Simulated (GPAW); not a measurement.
# CaCuH2 (R-3m) in GPAW: a series of runs, part 2 of 3

GPAW 26.7.0.

## 3. Relaxation of cell and atoms, PBE+D3(BJ)

The input, run.py:

```python
from ase import Atoms
from ase.calculators.mixing import SumCalculator
from ase.filters import FrechetCellFilter
from ase.io import write
from ase.optimize import BFGS
from dftd3.ase import DFTD3
from gpaw import GPAW, PW

atoms = Atoms(['Ca', 'Cu', 'H', 'H'],
              cell=[[1.945241188, 1.1230855235, 4.35738],
                    [-1.945241188, 1.1230855235, 4.35738],
                    [0.0, -2.246171047, 4.35738]],
              scaled_positions=[[0.5, 0.5, 0.5],
                                [0.0, 0.0, 0.0],
                                [0.88181, 0.88181, 0.88181],
                                [0.11819, 0.11819, 0.11819]],
              pbc=True)

calc = GPAW(mode=PW(600),
            xc='PBE',
            kpts={'size': (6, 6, 6), 'gamma': True},
            occupations={'name': 'fermi-dirac', 'width': 0.05},
            nbands=24,
            convergence={'density': 1e-05, 'forces': 0.0001},
            maxiter=150,
            txt='gpaw.txt')
atoms.calc = SumCalculator([calc, DFTD3(method='pbe', damping='d3bj')])
opt = BFGS(FrechetCellFilter(atoms), trajectory='relax.traj', logfile='-')
done = opt.run(fmax=0.02, steps=60)
calc.write('gs.gpw')
write('result.traj', atoms)
print('Converged:', done)
print('Cell:', atoms.cell.cellpar().round(4))
print('Volume:', round(atoms.get_volume(), 4))
print(atoms.get_scaled_positions().round(5))
```

Potentials or basis: GPAW PAW data sets (gpaw-data 1.2.1), pw.

Run with:

```bash
$ OMP_NUM_THREADS=1 python run.py
```

gpaw.txt:

```text
__  _  _
 | _ |_)|_||  |
 |__||  | ||/\| - 26.7.0

Input parameters:
  mode=PW(ecut=600.0),
  convergence={'density': 1e-05, 'forces': 0.0001},
  kpts=MonkhorstPack(size=(6, 6, 6), gamma=True),
  maxiter=150,
  nbands=24,
  occupations=Occupations(name='fermi-dirac', width=0.05),
  xc=XC(name='PBE')

Diagonalizing LCAO Hamiltonian
Converting LCAO to pw mode

       H

       Ca

       H

       Cu

Atoms  # Å, Bohr magnetons
|   | symbol |         x |         y |         z |    initial magnetic moments |
|---|--------|-----------|-----------|-----------|-----------------------------|
| 0 |     Ca |  0.000000 |  0.000000 |  6.536070 | ( 0.0000,  0.0000,  0.0000) |
| 1 |     Cu |  0.000000 |  0.000000 |  0.000000 | ( 0.0000,  0.0000,  0.0000) |
| 2 |      H |  0.000000 | -0.000000 | 11.527144 | ( 0.0000,  0.0000,  0.0000) |
| 3 |      H | -0.000000 |  0.000000 |  1.544996 | ( 0.0000,  0.0000,  0.0000) |

Unit cell  # Å
| periodic |         x |         y |        z |  lengths |    angles |
|----------|-----------|-----------|----------|----------|-----------|
|      yes |  1.945241 |  1.123086 | 4.357380 | 4.902249 | 46.757299 |
|      yes | -1.945241 |  1.123086 | 4.357380 | 4.902249 | 46.757299 |
|      yes |  0.000000 | -2.246171 | 4.357380 | 4.902249 | 46.757299 |

Number of symmetries: 12
Symmetry operations  # r_c * U_cc + t_c -> r_c
|    | kind |            matrix            |
|----|------|------------------------------|
|  0 |  E   |  1, 0, 0,  0, 1, 0,  0, 0, 1 |
|  1 |  σ   |  1, 0, 0,  0, 0, 1,  0, 1, 0 |
|  2 |  σ   |  0, 1, 0,  1, 0, 0,  0, 0, 1 |
|  3 |  C3  |  0, 1, 0,  0, 0, 1,  1, 0, 0 |
|  4 |  C3  |  0, 0, 1,  1, 0, 0,  0, 1, 0 |
|  5 |  σ   |  0, 0, 1,  0, 1, 0,  1, 0, 0 |
|  6 |  C2  |  0, 0,-1,  0,-1, 0, -1, 0, 0 |
|  7 |  S6  |  0, 0,-1, -1, 0, 0,  0,-1, 0 |
|  8 |  S6  |  0,-1, 0,  0, 0,-1, -1, 0, 0 |
|  9 |  C2  |  0,-1, 0, -1, 0, 0,  0, 0,-1 |
| 10 |  C2  | -1, 0, 0,  0, 0,-1,  0,-1, 0 |
| 11 |  i   | -1, 0, 0,  0,-1, 0,  0, 0,-1 |

BZ-sampling:
  Number of BZ points: 216
  Number of IBZ points: 32

  Monkhorst-Pack size: [6, 6, 6]
  Monkhorst-Pack shift: [0.08333333333333333, 0.08333333333333333, 0.08333333333333333]

K-points  # in reciprocal-cell coordinates
|     |                                coordinates |     weight |
|-----|--------------------------------------------|------------|
|   0 | (  0.00000000,   0.00000000,   0.00000000) | 0.00462963 |
|   1 | (  0.16666667,   0.00000000,  -0.16666667) | 0.02777778 |
|   2 | (  0.16666667,   0.00000000,   0.00000000) | 0.02777778 |
|   3 | (  0.16666667,   0.16666667,  -0.16666667) | 0.02777778 |
|   4 | (  0.16666667,   0.16666667,   0.00000000) | 0.02777778 |
|   5 | (  0.16666667,   0.16666667,   0.16666667) | 0.00925926 |
|   6 | (  0.33333333,  -0.16666667,  -0.16666667) | 0.02777778 |
|   7 | (  0.33333333,   0.00000000,  -0.33333333) | 0.02777778 |
|   8 | (  0.33333333,   0.00000000,  -0.16666667) | 0.05555556 |
|   9 | (  0.33333333,   0.00000000,   0.00000000) | 0.02777778 |
| ... |                                            |            |
|  31 | (  0.50000000,   0.50000000,   0.50000000) | 0.00462963 |

Plane wave coefficients: 1925
Cutoff: 600.0 eV

Spin-components: 1 (collinear spins)
Bands:           24
Projectors:      17
Spin-degeneracy: 2
Datatype:        complex128
[... 633 lines left out ...]
eigensolver:
  PPCG
  Converge bands: occupied
  niter=2

density mixing:
  MSR1-Mixer
  Pratt-step length: 0.05
  Maximum mixing coefficient: 0.75
  Old densities: 10
  SVD Regularization: 0.005
  Good broyden scale: 1.0
  Trust region scale: 1.0
  Backstep threshold: 4.0
  History deletion threshold: 6.0
  Fourier metric: weight=20.0, sigma=0.015

occupation numbers:
  Fermi-Dirac:
    width: 0.0500  # eV

poisson solver:
  ecut: 4800.0  # eV

xc functional:
  name: PBE with 2 nearest neighbor stencil

convergence criteria:
- Maximum integral of absolute [dens]ity change: 1e-05 electrons / valence electron
- Maximum change in the atomic [forces] across last 2 cycles: 0.0001 eV/Ang OR
Maximum error relative to the maximum force is below inf
- Maximum [total energy] change in last 3 cyles: 0.0005 eV / valence electron
- Maximum integral of absolute [eigenst]ate change: 4e-08 eV^2 / valence electron
maximum number of iterations: 150

SCF iterations
|iter     | |      energy | eigst |  dens |force |
|---------|-|-------------|-------|-------|------|
|iter:   1| |  -13.459609 | -1.05 |       |      |
|iter:   2| |  -13.365712 | -2.77 | -1.37 |      |
|iter:   3| |  -13.262527 | -2.39 | -1.48 |      |
|iter:   4| |  -13.242033 | -3.37 | -1.84 |      |
|iter:   5| |  -13.240289 | -3.80 | -2.18 |      |
|iter:   6| |  -13.241061c| -4.61 | -2.69 |      |
|iter:   7| |  -13.241203c| -5.53 | -3.17 |      |
|iter:   8| |  -13.241216c| -6.28 | -3.62 |      |
|iter:   9| |  -13.241215c| -7.97c| -4.39 |      |
|iter:  10| |  -13.241215c| -8.30c| -4.75 |      |
|iter:  11| |  -13.241215c| -8.69c| -5.62c|      |
|iter:  12| |  -13.241215c|-10.01c| -6.43c|-5.64c|

Converged in 12 steps
Energy contributions relative to reference atoms: (reference = -63557.301398)

Energy contributions:
  Kinetic:          -3.032140
  Coulomb:           2.101276
  Zero:             -0.522467
  External:          0.000000
  Xc:              -11.780996
  Entropy:          -0.013773
  Spinorbit:         0.000000
  ----------------------------
  Free energy:     -13.248101
  Extrapolated:    -13.241215

dipole moment: (0.000000, -0.000000, -28.152133)  # |e|*Ang

Fermi level: 4.500
Eigenvalues  # (at kpt = [0.000, 0.000, 0.000])
| band index |      eig [eV] | occ [0-2] |
|------------|---------------|-----------|
|          0 |       -36.537 |     2.000 |
|        ... |               |           |
|          3 |       -17.526 |     2.000 |
|          4 |        -3.907 |     2.000 |
|          5 |         0.487 |     2.000 |
|          6 |         1.098 |     2.000 |
|          7 |         1.098 |     2.000 |
|          8 |         1.368 |     2.000 |
[... 8 lines left out ...]
|         17 |        11.862 |     0.000 |
|         18 |        11.862 |     0.000 |
|        ... |               |           |
|         23 |        17.799 |     0.000 |

No gap
No difference between direct/indirect transitions

Stress tensor  # eV/Ang^3
|         x |         y |         z |
|-----------|-----------|-----------|
| -0.015440 | -0.000000 | -0.000000 |
| -0.000000 | -0.015440 |  0.000000 |
| -0.000000 |  0.000000 | -0.009700 |

Forces  # eV/Ang
|        x |        y |        z |
|----------|----------|----------|
|  0.00000 |  0.00000 | -0.00000 |  # Ca   0
|  0.00000 |  0.00000 |  0.00000 |  # Cu   1
| -0.00000 |  0.00000 |  0.08618 |  # H    2
|  0.00000 | -0.00000 | -0.08618 |  # H    3

Interpolating wave functions to new cell

       H

       Ca

       H

       Cu
[... 475 lines left out ...]
Energy contributions:
  Kinetic:          -2.848834
  Coulomb:           1.962383
  Zero:             -0.521029
  External:          0.000000
  Xc:              -11.825926
  Entropy:          -0.013966
  Spinorbit:         0.000000
  ----------------------------
  Free energy:     -13.247372
  Extrapolated:    -13.240389

dipole moment: (0.000000, -0.000000, -28.117532)  # |e|*Ang

Fermi level: 4.517
Eigenvalues  # (at kpt = [0.000, 0.000, 0.000])
| band index |      eig [eV] | occ [0-2] |
|------------|---------------|-----------|
|          0 |       -36.528 |     2.000 |
|        ... |               |           |
|          3 |       -17.518 |     2.000 |
|          4 |        -3.916 |     2.000 |
|          5 |         0.482 |     2.000 |
|          6 |         1.094 |     2.000 |
|          7 |         1.094 |     2.000 |
|          8 |         1.373 |     2.000 |
[... 8 lines left out ...]
|         17 |        11.867 |     0.000 |
|         18 |        11.867 |     0.000 |
|        ... |               |           |
|         23 |        17.818 |     0.000 |

No gap
No difference between direct/indirect transitions

Stress tensor  # eV/Ang^3
|         x |         y |         z |
|-----------|-----------|-----------|
| -0.015560 | -0.000000 | -0.000000 |
| -0.000000 | -0.015560 |  0.000000 |
| -0.000000 |  0.000000 | -0.015040 |

Forces  # eV/Ang
|        x |        y |        z |
|----------|----------|----------|
|  0.00000 |  0.00000 |  0.00000 |  # Ca   0
| -0.00000 |  0.00000 |  0.00000 |  # Cu   1
|  0.00000 | -0.00000 | -0.00346 |  # H    2
| -0.00000 |  0.00000 |  0.00346 |  # H    3

# Writing to gs.gpw (mode='')
```

It took 3.1 min on 1 thread of Arm Neoverse V1, shared host; peak memory 0.26 GiB.

Results:

- Free energy: -14.0784 eV
- Relaxed volume: 13.58 Å³/atom
- Relaxed cell: a = 4.826 Å, b = 4.826 Å, c = 4.826 Å, α = 46.65°, β = 46.65°, γ = 46.65°
- Space group after relaxing (to 0.05 Å): R-3m (No. 166)
- Energy gained by relaxing: 4.4 meV/atom
- Ionic steps: 5
- Pressure after relaxing: -0.1 GPa
- Band gap on the k mesh: none (metal or under the smearing width)
- Dispersion energy per atom: -0.208 eV

Forces on the atoms (eV/Å):
```
Ca   0.000  0.000  0.000
Cu   0.000  0.000  0.000
H    0.000  0.000 -0.003
H    0.000  0.000  0.003
```

Step by step:
```csv
step,energy change (eV),largest force (eV/Å),pressure (GPa),volume (Å³)
1,0.0000,0.0896,-1.87,57.12
2,-0.0013,0.0820,-1.82,57.01
3,-0.0170,0.0867,-0.34,54.40
4,-0.0173,0.0688,-0.32,54.42
5,-0.0177,0.0029,-0.05,54.30
```

Final structure:
```cif
data_structure
_symmetry_space_group_name_H-M 'P 1'
_symmetry_Int_Tables_number 1
_cell_length_a 4.8262
_cell_length_b 4.8262
_cell_length_c 4.8262
_cell_angle_alpha 46.654
_cell_angle_beta 46.654
_cell_angle_gamma 46.654
_cell_volume 54.30
loop_
_atom_site_label
_atom_site_type_symbol
_atom_site_fract_x
_atom_site_fract_y
_atom_site_fract_z
_atom_site_occupancy
Ca1 Ca 0.50000 0.50000 0.50000 1
Cu1 Cu 0.00000 0.00000 0.00000 1
H1 H 0.87980 0.87980 0.87980 1
H2 H 0.12020 0.12020 0.12020 1
```

Caveat: with this Cu data set, volumes or pressures lay over 1.5 % or 2 GPa off other programs in two to four cells of ten; the real-space grid changes only in steps as the cell moves; pairwise dispersion overbinds metals, which lowers pressure and volume.

(Continued in part 3 of 3.)
